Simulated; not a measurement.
# K2I3: a trial structure relaxed, part 2 of 3

Where does K2I3 go from the start given, A-type sesquioxide type (P-3m1, No. 164)?

DFT PBE, scalar-relativistic, plane waves, PAW.

## (3) Rough relaxation on the coarse mesh

The input, input.yaml:

```yaml
crystal:
  lattice:
    - [5.2621982014, 0.0, 0.0]
    - [-2.6310991007, 4.5571973221, 0.0]
    - [0.0, 0.0, 8.187125628]
  atoms:
    - { symbol: K, position: [0.3333333333, 0.6666666667, 0.245] }
    - { symbol: K, position: [0.6666666667, 0.3333333333, 0.755] }
    - { symbol: I, position: [0.0, 0.0, 0.0] }
    - { symbol: I, position: [0.3333333333, 0.6666666667, 0.645] }
    - { symbol: I, position: [0.6666666667, 0.3333333333, 0.355] }
basis:
  ecutwfc: 420
kpoints:
  mp_grid: { grid: [6, 6, 2] }
hamiltonian:
  xc: pbe
scf:
  occupations: { method: gaussian, width: 0.1 }
  lower_state_search: "off"
output:
  forces: true
  stress: true
  eigenvalues: true
relax:
  adjacent_minimum: "off"
  f_tol: 0.04
  max_steps: 70
  cell: { stress_tol: 0.4 }
```

The run is started by

```bash
$ dft run input.yaml --threads 1 --pin off --max-ram 2560MiB --backend cpu --events-out ev --progress --plain --runs-dir out
```

Standard output:

```text
Warning: RAYON_NUM_THREADS=1 ignored (pool sized by the plan → 1); use --threads N
Engine: dft, aarch64-unknown-linux-gnu
Pseudopotentials: kind: paw
Pseudopotential: K, paw, valence charge 9, recommended cutoff 420 eV (normal), K.paw
Pseudopotential: I, paw, valence charge 17, recommended cutoff 420 eV (normal), I.paw
Functional definition: PBE
  parameter kappa = 0.804
  parameter beta = 0.06672455060314922
  exchange = pbe_x(kappa = kappa, mu = beta*pi^2/3)
  correlation = pbe_c(beta = beta)
Crystal: 5 atoms, lattice volume = 196.334 Å³
Basis set: ecut = 420 eV, 3837 PW (Γ), exchange–correlation on 72×72×120 points (8 copies of the dense FFT grid, shifted against one another)
Bands: 42, of which v1, the nominal top of the filled ones, is band 35 counted from 1 (34 counted from 0)
Symmetry: 12 space group operations
Space group: P-3m1 (ITA 164), of the structure as read, at distance tolerance 5.8e-5 Å
k-points: 14 of 72
Non-local potential: K, projectors of the file, l = 0: 3, l = 1: 2, l = 2: 2
Non-local potential: I, projectors of the file, l = 0: 2, l = 1: 2, l = 2: 2, l = 3: 2
PAW form: soft (Blöchl's): semilocal exchange-correlation on the pseudo side does not see the compensation charge
PAW one-centre angular grid: K, 110 points (default); XC on 64 Gauss nodes
PAW one-centre angular grid: I, 590 points (default); XC on 64 Gauss nodes
Initial density: superposition of atomic densities (neutral atoms: chi_scale 0, normalization atom), corrected by the library's trained network
Initial wavefunctions: pseudopotential atomic-orbital guess
Functional: x = pbe(κ = 0.804, μ = 0.2195149727645171), c = pbe(β = 0.06672455060314922)
SCF iter   1: F=—  HF=-25618.772675 eV  |F-HF|=—  |Δ(HF+E_count)|=         —  Δρ=9.83e-4  dr2=1.00e-2  ethr=1.77e-3  ⟨swp⟩=11.1  Hψ=3001  notcnv=0
preconditioner: auto → LDOS  [metal: Δε(μ)=0.007 eV  Ē_g=12.649 eV  σ=0.100 eV  W_gap=0.04  n_scr=34 (ndim 8)  ℏωp=15.7 eV  f_vac=0.135  D(μ)=10.32/eV (n_scr^D=98)  β→1.0]
SCF iter   2: F=—  HF=-25618.771453 eV  |F-HF|=—  |Δ(HF+E_count)|=   1.22e-3  Δρ=9.81e-4  dr2=4.42e-3  ethr=1.45e-5  ⟨swp⟩=2.0  Hψ=1174  notcnv=0  defer=1
SCF iter   3: F=—  HF=-25618.770743 eV  |F-HF|=—  |Δ(HF+E_count)|=   7.10e-4  Δρ=5.31e-4  dr2=3.19e-3  ethr=6.41e-6  ⟨swp⟩=2.0  Hψ=1014  notcnv=0  defer=1
SCF iter   4: F=—  HF=-25618.770433 eV  |F-HF|=—  |Δ(HF+E_count)|=   3.10e-4  Δρ=4.41e-4  dr2=1.33e-3  ethr=4.62e-6  ⟨swp⟩=1.0  Hψ=559  notcnv=0  defer=1
SCF iter   5: F=—  HF=-25618.770201 eV  |F-HF|=—  |Δ(HF+E_count)|=   2.32e-4  Δρ=2.58e-4  dr2=5.14e-4  ethr=1.93e-6  ⟨swp⟩=1.8  Hψ=874  notcnv=0  defer=1
SCF iter   6: F=—  HF=-25618.770111 eV  |F-HF|=—  |Δ(HF+E_count)|=   8.99e-5  Δρ=5.92e-5  dr2=1.76e-5  ethr=7.46e-7  ⟨swp⟩=2.7  Hψ=949  notcnv=0  defer=1
SCF iter   7: F=—  HF=-25618.770135 eV  |F-HF|=—  |Δ(HF+E_count)|=   2.42e-5  Δρ=2.59e-5  dr2=1.30e-6  ethr=2.55e-8  ⟨swp⟩=2.0  Hψ=765  notcnv=0  defer=1
SCF iter   8: F=—  HF=-25618.770135 eV  |F-HF|=—  |Δ(HF+E_count)|=   9.85e-8  Δρ=9.85e-6  dr2=1.51e-7  ethr=1.88e-9  ⟨swp⟩=2.8  Hψ=1058  notcnv=0  defer=1
SCF iter   9: F=-25618.770135 eV  HF=-25618.770135 eV  |F-HF|=4.27e-9  |Δ(HF+E_count)|=   3.45e-8  Δρ=2.00e-6  dr2=1.28e-8  ethr=1.45e-10  ⟨swp⟩=12.4  Hψ=2835  notcnv=0
SCF 1 converged in 9 iterations: F = -25618.770135 eV  dr2 = 1.28e-8
relax step   1: F+E_penalty+E_count = -25618.77013528 eV  Δ(F+E_penalty+E_count) = +0.000e0 eV  max|allowed force component| = 7.286e-1 eV/Å  Δτ_max = 0.0000 Å  P = +3.965 GPa  Ω = 196.334 Å³  (9 SCF iters, dr2 threshold 1.00e-7 eV, accepted)
Crystal: 5 atoms, lattice volume = 217.522 Å³
Basis set: ecut = 420 eV, 4209 PW (Γ), exchange–correlation on 72×72×120 points (8 copies of the dense FFT grid, shifted against one another)
Initial density: handed on by an earlier stage of this run
Initial wavefunctions: those handed on with the density
iter 1 solved again at ethr=7.86e-4 eV; its pass at ethr=3.10e-3 eV (dr2=5.43e-1 eV) is discarded
SCF iter   1: F=—  HF=-25619.469929 eV  |F-HF|=—  |Δ(HF+E_count)|=         —  Δρ=1.06e-2  dr2=5.44e-1  ethr=7.86e-4  ⟨swp⟩=1.3  Hψ=3685  notcnv=0
preconditioner: auto → LDOS  [metal: Δε(μ)=0.019 eV  Ē_g=12.524 eV  σ=0.100 eV  W_gap=0.11  n_scr=34 (ndim 8)  ℏωp=14.9 eV  f_vac=0.155  D(μ)=11.05/eV (n_scr^D=96)  β→1.0]
SCF iter   2: F=—  HF=-25619.403878 eV  |F-HF|=—  |Δ(HF+E_count)|=   6.61e-2  Δρ=1.11e-2  dr2=2.88e-1  ethr=7.86e-4  ⟨swp⟩=4.4  Hψ=1126  notcnv=0
SCF iter   3: F=—  HF=-25619.319270 eV  |F-HF|=—  |Δ(HF+E_count)|=   8.46e-2  Δρ=2.57e-3  dr2=8.10e-2  ethr=4.18e-4  ⟨swp⟩=2.6  Hψ=986  notcnv=0  defer=9
SCF iter   4: F=—  HF=-25619.309913 eV  |F-HF|=—  |Δ(HF+E_count)|=   9.36e-3  Δρ=1.80e-3  dr2=3.30e-2  ethr=1.17e-4  ⟨swp⟩=1.0  Hψ=595  notcnv=0  defer=9
SCF iter   5: F=—  HF=-25619.304256 eV  |F-HF|=—  |Δ(HF+E_count)|=   5.66e-3  Δρ=1.49e-3  dr2=8.21e-3  ethr=4.79e-5  ⟨swp⟩=2.0  Hψ=960  notcnv=0  defer=11
SCF iter   6: F=—  HF=-25619.302171 eV  |F-HF|=—  |Δ(HF+E_count)|=   2.09e-3  Δρ=3.70e-4  dr2=5.64e-4  ethr=1.19e-5  ⟨swp⟩=2.0  Hψ=990  notcnv=0  defer=11
SCF iter   7: F=—  HF=-25619.302494 eV  |F-HF|=—  |Δ(HF+E_count)|=   3.22e-4  Δρ=1.33e-4  dr2=8.66e-5  ethr=8.17e-7  ⟨swp⟩=2.0  Hψ=821  notcnv=0  defer=11
SCF iter   8: F=—  HF=-25619.302583 eV  |F-HF|=—  |Δ(HF+E_count)|=   8.90e-5  Δρ=3.71e-5  dr2=2.83e-6  ethr=1.26e-7  ⟨swp⟩=2.0  Hψ=703  notcnv=0  defer=14
SCF iter   9: F=-25619.302583 eV  HF=-25619.302584 eV  |F-HF|=1.42e-7  |Δ(HF+E_count)|=   9.38e-7  Δρ=1.56e-5  dr2=3.50e-7  ethr=7.25e-10  ⟨swp⟩=13.1  Hψ=3217  notcnv=0
SCF 2 converged in 9 iterations: F = -25619.302583 eV  dr2 = 3.50e-7
relax step   2: F+E_penalty+E_count = -25619.30258339 eV  Δ(F+E_penalty+E_count) = -5.324e-1 eV  max|allowed force component| = 1.979e-1 eV/Å  Δτ_max = 0.1921 Å  P = +1.271 GPa  Ω = 217.522 Å³  energy of the carried Pulay correction = -1.310e-3 eV  (9 SCF iters, dr2 threshold 5.00e-7 eV, accepted)
Crystal: 5 atoms, lattice volume = 240.660 Å³
Basis set: ecut = 420 eV, 4683 PW (Γ), exchange–correlation on 72×72×120 points (8 copies of the dense FFT grid, shifted against one another)
iter 1 solved again at ethr=1.44e-4 eV; its pass at ethr=3.10e-3 eV (dr2=9.93e-2 eV) is discarded
SCF iter   1: F=—  HF=-25619.432710 eV  |F-HF|=—  |Δ(HF+E_count)|=         —  Δρ=3.38e-3  dr2=9.98e-2  ethr=1.44e-4  ⟨swp⟩=1.3  Hψ=3648  notcnv=0
preconditioner: auto → LDOS  [metal: Δε(μ)=0.005 eV  Ē_g=12.408 eV  σ=0.100 eV  W_gap=0.03  n_scr=40 (ndim 8)  ℏωp=14.2 eV  f_vac=0.181  D(μ)=11.26/eV (n_scr^D=96)  β→1.0]
SCF iter   2: F=—  HF=-25619.402324 eV  |F-HF|=—  |Δ(HF+E_count)|=   3.04e-2  Δρ=2.94e-3  dr2=2.72e-2  ethr=1.44e-4  ⟨swp⟩=3.8  Hψ=1061  notcnv=0
SCF iter   3: F=—  HF=-25619.398443 eV  |F-HF|=—  |Δ(HF+E_count)|=   3.88e-3  Δρ=1.28e-3  dr2=1.24e-2  ethr=3.95e-5  ⟨swp⟩=2.0  Hψ=1122  notcnv=0  defer=1
SCF iter   4: F=—  HF=-25619.397460 eV  |F-HF|=—  |Δ(HF+E_count)|=   9.82e-4  Δρ=7.15e-4  dr2=6.13e-3  ethr=1.79e-5  ⟨swp⟩=1.0  Hψ=586  notcnv=0  defer=1
SCF iter   5: F=—  HF=-25619.396817 eV  |F-HF|=—  |Δ(HF+E_count)|=   6.44e-4  Δρ=4.89e-4  dr2=2.81e-3  ethr=8.88e-6  ⟨swp⟩=1.0  Hψ=586  notcnv=0  defer=1
SCF iter   6: F=—  HF=-25619.396352 eV  |F-HF|=—  |Δ(HF+E_count)|=   4.64e-4  Δρ=2.38e-4  dr2=4.75e-4  ethr=4.07e-6  ⟨swp⟩=1.9  Hψ=623  notcnv=0  defer=1
SCF iter   7: F=—  HF=-25619.396432 eV  |F-HF|=—  |Δ(HF+E_count)|=   8.00e-5  Δρ=1.23e-4  dr2=4.99e-5  ethr=6.89e-7  ⟨swp⟩=2.0  Hψ=802  notcnv=0  defer=1
SCF iter   8: F=—  HF=-25619.396430 eV  |F-HF|=—  |Δ(HF+E_count)|=   2.28e-6  Δρ=2.84e-5  dr2=3.42e-6  ethr=7.24e-8  ⟨swp⟩=2.0  Hψ=838  notcnv=0  defer=1
SCF iter   9: F=-25619.396430 eV  HF=-25619.396430 eV  |F-HF|=6.79e-8  |Δ(HF+E_count)|=   5.46e-7  Δρ=8.28e-6  dr2=2.07e-7  ethr=7.25e-10  ⟨swp⟩=7.5  Hψ=3017  notcnv=0
SCF 3 converged in 9 iterations: F = -25619.396430 eV  dr2 = 2.07e-7
relax step   3: F+E_penalty+E_count = -25619.39643046 eV  Δ(F+E_penalty+E_count) = -9.385e-2 eV  max|allowed force component| = 9.868e-2 eV/Å  Δτ_max = 0.0395 Å  P = -0.026 GPa  Ω = 240.660 Å³  energy of the carried Pulay correction = -2.596e-3 eV  (9 SCF iters, dr2 threshold 5.00e-7 eV, accepted)
[... 12 lines left out ...]
relax step   4: F+E_penalty+E_count = -25619.40809978 eV  Δ(F+E_penalty+E_count) = -1.167e-2 eV  max|allowed force component| = 5.734e-2 eV/Å  Δτ_max = 0.0470 Å  P = -0.055 GPa  Ω = 239.425 Å³  energy of the carried Pulay correction = -2.531e-3 eV  (8 SCF iters, dr2 threshold 5.00e-7 eV, accepted)
[... 14 lines left out ...]
relax step   5: F+E_penalty+E_count = -25619.42710269 eV  Δ(F+E_penalty+E_count) = -1.900e-2 eV  max|allowed force component| = 2.172e-2 eV/Å  Δτ_max = 0.1151 Å  P = -0.056 GPa  Ω = 235.049 Å³  energy of the carried Pulay correction = -2.297e-3 eV  (9 SCF iters, dr2 threshold 2.05e-7 eV, accepted)
[... 15 lines left out ...]
relax step   6: F+E_penalty+E_count = -25619.44242458 eV  Δ(F+E_penalty+E_count) = -1.532e-2 eV  max|allowed force component| = 6.923e-2 eV/Å  Δτ_max = 0.1034 Å  P = -0.048 GPa  Ω = 231.611 Å³  energy of the carried Pulay correction = -2.110e-3 eV  (10 SCF iters, accepted)
[... 14 lines left out ...]
relax step   7: F+E_penalty+E_count = -25619.43519460 eV  Δ(F+E_penalty+E_count) = +7.230e-3 eV  max|allowed force component| = 1.539e-1 eV/Å  Δτ_max = 0.1201 Å  P = +0.026 GPa  Ω = 228.472 Å³  energy of the carried Pulay correction = -1.936e-3 eV  (9 SCF iters, dr2 threshold 3.00e-7 eV, rejected (line search))
[... 15 lines left out ...]
relax step   8: F+E_penalty+E_count = -25619.45658016 eV  Δ(F+E_penalty+E_count) = -1.416e-2 eV  max|allowed force component| = 2.706e-3 eV/Å  Δτ_max = 0.0810 Å  P = -0.001 GPa  Ω = 230.170 Å³  energy of the carried Pulay correction = -2.030e-3 eV  (10 SCF iters, accepted)
Basis set: ecut = 420 eV, 4441 PW (Γ), exchange–correlation on 80×80×100 points (8 copies of the dense FFT grid, shifted against one another)
Initial wavefunctions: pseudopotential atomic-orbital guess (no wavefunctions were taken with the density)
iter 1 solved again at ethr=4.68e-7 eV; its pass at ethr=3.10e-3 eV (dr2=3.23e-4 eV) is discarded
SCF iter   1: F=—  HF=-25619.413397 eV  |F-HF|=—  |Δ(HF+E_count)|=         —  Δρ=1.41e-3  dr2=1.59e-4  ethr=4.68e-7  ⟨swp⟩=4.0  Hψ=4584  notcnv=0
preconditioner: auto → LDOS  [metal: Δε(μ)=0.025 eV  Ē_g=12.489 eV  σ=0.100 eV  W_gap=0.14  n_scr=40 (ndim 8)  ℏωp=14.5 eV  f_vac=0.150  D(μ)=9.19/eV (n_scr^D=72)  β→1.0]
SCF iter   2: F=—  HF=-25619.470596 eV  |F-HF|=—  |Δ(HF+E_count)|=   5.72e-2  Δρ=8.13e-5  dr2=3.21e-5  ethr=2.30e-7  ⟨swp⟩=3.8  Hψ=1320  notcnv=0
SCF iter   3: F=—  HF=-25619.470648 eV  |F-HF|=—  |Δ(HF+E_count)|=   5.19e-5  Δρ=3.43e-5  dr2=3.10e-6  ethr=4.65e-8  ⟨swp⟩=2.8  Hψ=1039  notcnv=0
SCF iter   4: F=—  HF=-25619.470637 eV  |F-HF|=—  |Δ(HF+E_count)|=   1.09e-5  Δρ=1.64e-5  dr2=6.46e-7  ethr=4.50e-9  ⟨swp⟩=2.1  Hψ=898  notcnv=0
SCF iter   5: F=—  HF=-25619.470637 eV  |F-HF|=—  |Δ(HF+E_count)|=   1.52e-7  Δρ=4.24e-6  dr2=4.98e-8  ethr=9.37e-10  ⟨swp⟩=3.1  Hψ=1084  notcnv=0
SCF iter   6: F=—  HF=-25619.470637 eV  |F-HF|=—  |Δ(HF+E_count)|=  9.17e-10  Δρ=1.35e-6  dr2=9.97e-9  ethr=7.21e-11  ⟨swp⟩=2.4  Hψ=1017  notcnv=0
SCF iter   7: F=—  HF=-25619.470637 eV  |F-HF|=—  |Δ(HF+E_count)|=   7.31e-9  Δρ=6.67e-7  dr2=4.50e-9  ethr=4.64e-12  ⟨swp⟩=8.6  Hψ=2512  notcnv=0
SCF iter   8: F=-25619.470637 eV  HF=-25619.470637 eV  |F-HF|=1.94e-9  |Δ(HF+E_count)|=  2.47e-10  Δρ=4.66e-7  dr2=2.19e-9  ethr=4.64e-12  ⟨swp⟩=4.0  Hψ=1695  notcnv=0
SCF 9 converged in 8 iterations: F = -25619.470637 eV  dr2 = 2.19e-9
relax step   9: F+E_penalty+E_count = -25619.47063732 eV  Δ(F+E_penalty+E_count) = -1.406e-2 eV  max|allowed force component| = 2.645e-3 eV/Å  Δτ_max = 0.0000 Å  P = +0.143 GPa  Ω = 230.170 Å³  stress off target by 2.49e-1 GPa  SCF on the basis re-selected at this cell (its energy is not comparable with the rows above)  (8 SCF iters)
basis re-selected at this cell: Δ(F+E_penalty+E_count) = -1.406e-2 eV, ΔP = +0.144 GPa vs the last step (what re-selecting the basis moved, of the pressure what is left beyond the Pulay correction that the steps carried, after the strain that the cell walked since its last selection, with what the two solves' SCF thresholds leave and, on support functions, any second-order correction that the steps lacked; it is no measure of the basis error at this ecutwfc). The dense FFT grid was sized anew with the basis: this SCF ran on 40×40×50 points, the steps before it on 36×36×60, so part of this shift can come from that change (see relax.cell in the input reference). This SCF's stress stands 2.49e-1 GPa from its target on what of the cell is left free (relax.cell.stress_tol is 4.00e-1 GPa) and its largest allowed force component is 2.64e-3 eV/Å (relax.f_tol is 4.00e-2 eV/Å): within both
SCF converged after 8 iterations
Free energy (F): -25619.470637 eV
Harris-Foulkes:  -25619.470637 eV  (|F-HF|=1.94e-9)
Internal energy: -25619.424696 eV  (E = F + TS)
E sigma→0 (E₀):  -25619.447666 eV
Entropy (-TS):   -0.045942 eV (-9.188 meV/atom)
Fermi energy:    2.454372 eV
--- Per-component energies (eV) ---
  E_band       = -1476.396002
  E_kinetic    = 1073.092949
  E_local      = -7991.908641  (includes V_loc(G=0)·N_el)
  E_nonlocal   = -247.176888
  E_hartree    = 3855.346076
  E_xc         = -653.461425
  E_vxc        = -713.974690  (∫ρ·V_xc dr)
  E_paw        = -16012.224277  (= ΣΔE_a)
  E_vpaw       = -1307.121032  (= ΣTr[D̂ρ^β])
  E_aug_tail   = -0.000041  (compensation charges beyond the density's cutoff)
  E_ewald      = -5643.092448
  E_smearing   = -0.045942  (= −TS)
  E_closure    = 0.000000  (closes the sum)
  Σ components = -25619.470637   (vs F -25619.470637, Δ=0.00e0)
--- Forces (eV/Å), atoms counted from 1 ---
  atom   1  K      0.00000000    -0.00000000     0.00264493
  atom   2  K     -0.00000000     0.00000000    -0.00264493
  atom   3  I      0.00000000     0.00000000     0.00000000
  atom   4  I      0.00000000    -0.00000000     0.00046098
  atom   5  I      0.00000000     0.00000000    -0.00046098
  max |Σ_I F_I| component: 1.16e-18 eV/Å
--- Stress (GPa, compression-positive) ---
        0.249332      -0.000000       0.000000
       -0.000000       0.249332      -0.000000
        0.000000      -0.000000      -0.069467
  P = ⅓ Tr σ = 0.1431 GPa (1.431 kbar)
--- Band table (eV; the first three rows and the last of 14) ---
  k-point 0: bands = ["-41.0155", "-41.0108", "-41.0108", "-40.9968", "-40.9968", "-40.8616", "-40.8616", "-40.8616", "-40.8616", "-40.8600", "-40.8600", "-40.8586", "-40.8586", "-40.8584", "-40.8584", "-26.4339", "-26.4308", "-9.9743", "-9.9367", "-9.9367", "-9.9211", "-9.9207", "-9.9207", "-8.6800", "-8.2789", "-8.2064", "1.1396", "1.1396", "1.2605", "1.3122", "1.4655", "1.4655", "2.2900", "2.2900", "2.3044", "6.5495", "8.0534", "8.0534", "8.4420", "8.6211", "9.3354", "9.3354"]
  k-point 1: bands = ["-41.0155", "-41.0108", "-41.0108", "-40.9968", "-40.9968", "-40.8616", "-40.8616", "-40.8616", "-40.8616", "-40.8600", "-40.8600", "-40.8586", "-40.8586", "-40.8584", "-40.8584", "-26.4336", "-26.4310", "-9.9663", "-9.9636", "-9.9346", "-9.9346", "-9.9227", "-9.9227", "-8.5892", "-8.3894", "-8.1299", "1.0312", "1.0312", "1.0793", "1.6471", "1.7752", "1.8029", "1.8029", "2.0134", "2.0134", "7.9623", "8.1899", "8.5772", "8.5772", "8.6746", "9.1017", "9.1017"]
  k-point 2: bands = ["-41.0155", "-41.0108", "-41.0108", "-40.9968", "-40.9968", "-40.8616", "-40.8616", "-40.8616", "-40.8616", "-40.8600", "-40.8600", "-40.8586", "-40.8586", "-40.8584", "-40.8584", "-26.4337", "-26.4309", "-9.9702", "-9.9508", "-9.9387", "-9.9373", "-9.9200", "-9.9199", "-8.6249", "-8.2748", "-8.2318", "0.8895", "1.0614", "1.0906", "1.5428", "1.5801", "1.8472", "2.0280", "2.2438", "2.2484", "6.9538", "7.9483", "8.1834", "8.3605", "8.6832", "9.4074", "9.5877"]
  k-point 13: bands = ["-41.0155", "-41.0108", "-41.0108", "-40.9968", "-40.9968", "-40.8617", "-40.8616", "-40.8616", "-40.8616", "-40.8600", "-40.8600", "-40.8586", "-40.8585", "-40.8585", "-40.8584", "-26.4321", "-26.4321", "-10.0057", "-10.0057", "-9.9739", "-9.9234", "-9.9175", "-9.9175", "-8.4184", "-8.2758", "-8.2758", "0.5615", "0.5615", "0.8377", "1.9019", "1.9019", "1.9411", "2.0916", "2.0916", "2.1905", "8.6997", "8.7710", "8.8680", "8.8680", "9.1957", "9.7146", "9.7146"]
--- Relaxed structure (8 steps of the walk, 7 accepted, 1 SCFs on fresh bases) ---
  F+E_penalty+E_count = -25619.47063732 eV   max|allowed force component| = 2.645e-3 eV/Å   (the final SCF, on the basis selected at the relaxed cell)
  cell:  # Å, volume = 230.1700 Å³
    - [5.966628856901559, -1.8599627551609163e-33, -1.191538640024962e-33]
    - [-2.9833144284507793, 5.167252165030055, -5.142616603459284e-33]
    - [-1.8538405744524672e-33, -1.0309162218906407e-32, 7.465520236204632]
  atoms:
    - { symbol: K, position: [0.33333333333333326, 0.6666666666666665, 0.2034393813794014] }
    - { symbol: K, position: [0.6666666666666666, 0.33333333333333326, 0.7965606186205985] }
    - { symbol: I, position: [-1.6675953502614463e-34, 5.634837403344535e-36, -5.932760719004151e-19] }
    - { symbol: I, position: [0.33333333333333326, 0.6666666666666665, 0.687022140360447] }
    - { symbol: I, position: [0.6666666666666666, 0.33333333333333326, 0.3129778596395529] }
```

Wall time 57 s (1 thread of Arm Neoverse V2, shared host); peak memory 0.48 GiB.

Step by step:

| step | energy from step 1 (eV/cell) | largest force component (eV/Å) | pressure (GPa) | volume (Å³) |
| --- | --- | --- | --- | --- |
| 1 | 0.0000 | 0.7286 | 3.96 | 196.33 |
| 2 | -0.5324 | 0.1979 | 1.27 | 217.52 |
| 3 | -0.6263 | 0.0987 | -0.03 | 240.66 |
| 4 | -0.6380 | 0.0573 | -0.06 | 239.43 |
| 5 | -0.6570 | 0.0217 | -0.06 | 235.05 |
| 6 | -0.6723 | 0.0692 | -0.05 | 231.61 |
| 7 | -0.6651 | 0.1539 | 0.03 | 228.47 |
| 8 | -0.6864 | 0.0027 | 0.00 | 230.17 |
| 9 | -0.7005 | 0.0026 | 0.14 | 230.17 |

Step 1 is the start. Step 9 repeats the geometry before it on a plane-wave basis chosen anew for that cell, so its energy need not be comparable with the rows above. Step 7 was tried and not accepted.

|  | before | after | change |
| --- | --- | --- | --- |
| a (Å) | 5.262 | 5.967 | +13.4 % |
| b (Å) | 5.262 | 5.967 | +13.4 % |
| c (Å) | 8.187 | 7.466 | -8.8 % |
| volume (Å³/atom) | 39.27 | 46.03 | +17.2 % |
| shortest distance (Å) | 3.169 | 3.541 | +11.7 % |
| space group (0.01 Å) | P-3m1 | P-3m1 | same |

Forces and stress were held to the start's 12 operations: a distortion of lower symmetry was not tested.

## (4) Coarse relaxation

The input, input.yaml:

```yaml
crystal:
  lattice:
    - [5.9666288569, 0.0, 0.0]
    - [-2.9833144285, 5.167252165, 0.0]
    - [0.0, 0.0, 7.4655202362]
  atoms:
    - { symbol: K, position: [0.3333333333, 0.6666666667, 0.2034393814] }
    - { symbol: K, position: [0.6666666667, 0.3333333333, 0.7965606186] }
    - { symbol: I, position: [0.0, 0.0, 0.0] }
    - { symbol: I, position: [0.3333333333, 0.6666666667, 0.6870221404] }
    - { symbol: I, position: [0.6666666667, 0.3333333333, 0.3129778596] }
basis:
  ecutwfc: 420
kpoints:
  mp_grid: { grid: [3, 3, 4] }
hamiltonian:
  xc: pbe
scf:
  occupations: { method: gaussian, width: 0.1 }
  lower_state_search: "off"
output:
  forces: true
  stress: true
  eigenvalues: true
relax:
  adjacent_minimum: "off"
  f_tol: 0.04
  max_steps: 70
  cell: { stress_tol: 0.4 }
```

The run is started by

```bash
$ dft run input.yaml --threads 1 --pin off --max-ram 2560MiB --backend cpu --events-out ev --progress --plain --runs-dir out
```

Standard output, cut to the lines that bear on the results:

```text
Warning: RAYON_NUM_THREADS=1 ignored (pool sized by the plan → 1); use --threads N
[...]
[... 4 set-up lines as earlier in the session ...]
[...]
Crystal: 5 atoms, lattice volume = 230.170 Å³
[...]
  cell:  # Å, volume = 230.1700 Å³
    - [5.9666288568834265, 2.8867569863242513e-11, 0.0]
    - [-2.9833144284667132, 5.167252164999919, 0.0]
    - [0.0, 0.0, 7.4655202362]
  atoms:
    - { symbol: K, position: [0.33333333333333337, 0.6666666666666666, 0.2034393814] }
    - { symbol: K, position: [0.6666666666666667, 0.3333333333333333, 0.7965606186] }
    - { symbol: I, position: [0.0, 0.0, 0.0] }
    - { symbol: I, position: [0.33333333333333337, 0.6666666666666666, 0.6870221404] }
    - { symbol: I, position: [0.6666666666666667, 0.3333333333333333, 0.3129778596] }
```

Run time: 9.3 s. Hardware: 1 thread of Arm Neoverse V2, shared host; peak memory 0.45 GiB.

The steps of the relaxation:

| step | E - E(step 1) (eV/cell) | largest force component (eV/Å) | pressure (GPa) | volume (Å³) |
| --- | --- | --- | --- | --- |
| 1 | 0.0000 | 0.0050 | 0.15 | 230.17 |
| 2 | 0.0000 | 0.0049 | 0.15 | 230.17 |

Step 1 is the start. Step 2 repeats the geometry before it on a plane-wave basis chosen anew for that cell, so its energy need not be comparable with the rows above.

|  | before | after | change |
| --- | --- | --- | --- |
| a (Å) | 5.967 | 5.967 | 0.0 % |
| b (Å) | 5.967 | 5.967 | 0.0 % |
| c (Å) | 7.466 | 7.466 | 0.0 % |
| volume (Å³/atom) | 46.03 | 46.03 | 0.0 % |
| shortest distance (Å) | 3.541 | 3.541 | 0.0 % |
| space group (0.01 Å) | P-3m1 | P-3m1 | same |

The run keeps the 12 symmetry operations of the start, so it could not have lowered the symmetry.

[end of part 2 of 3]
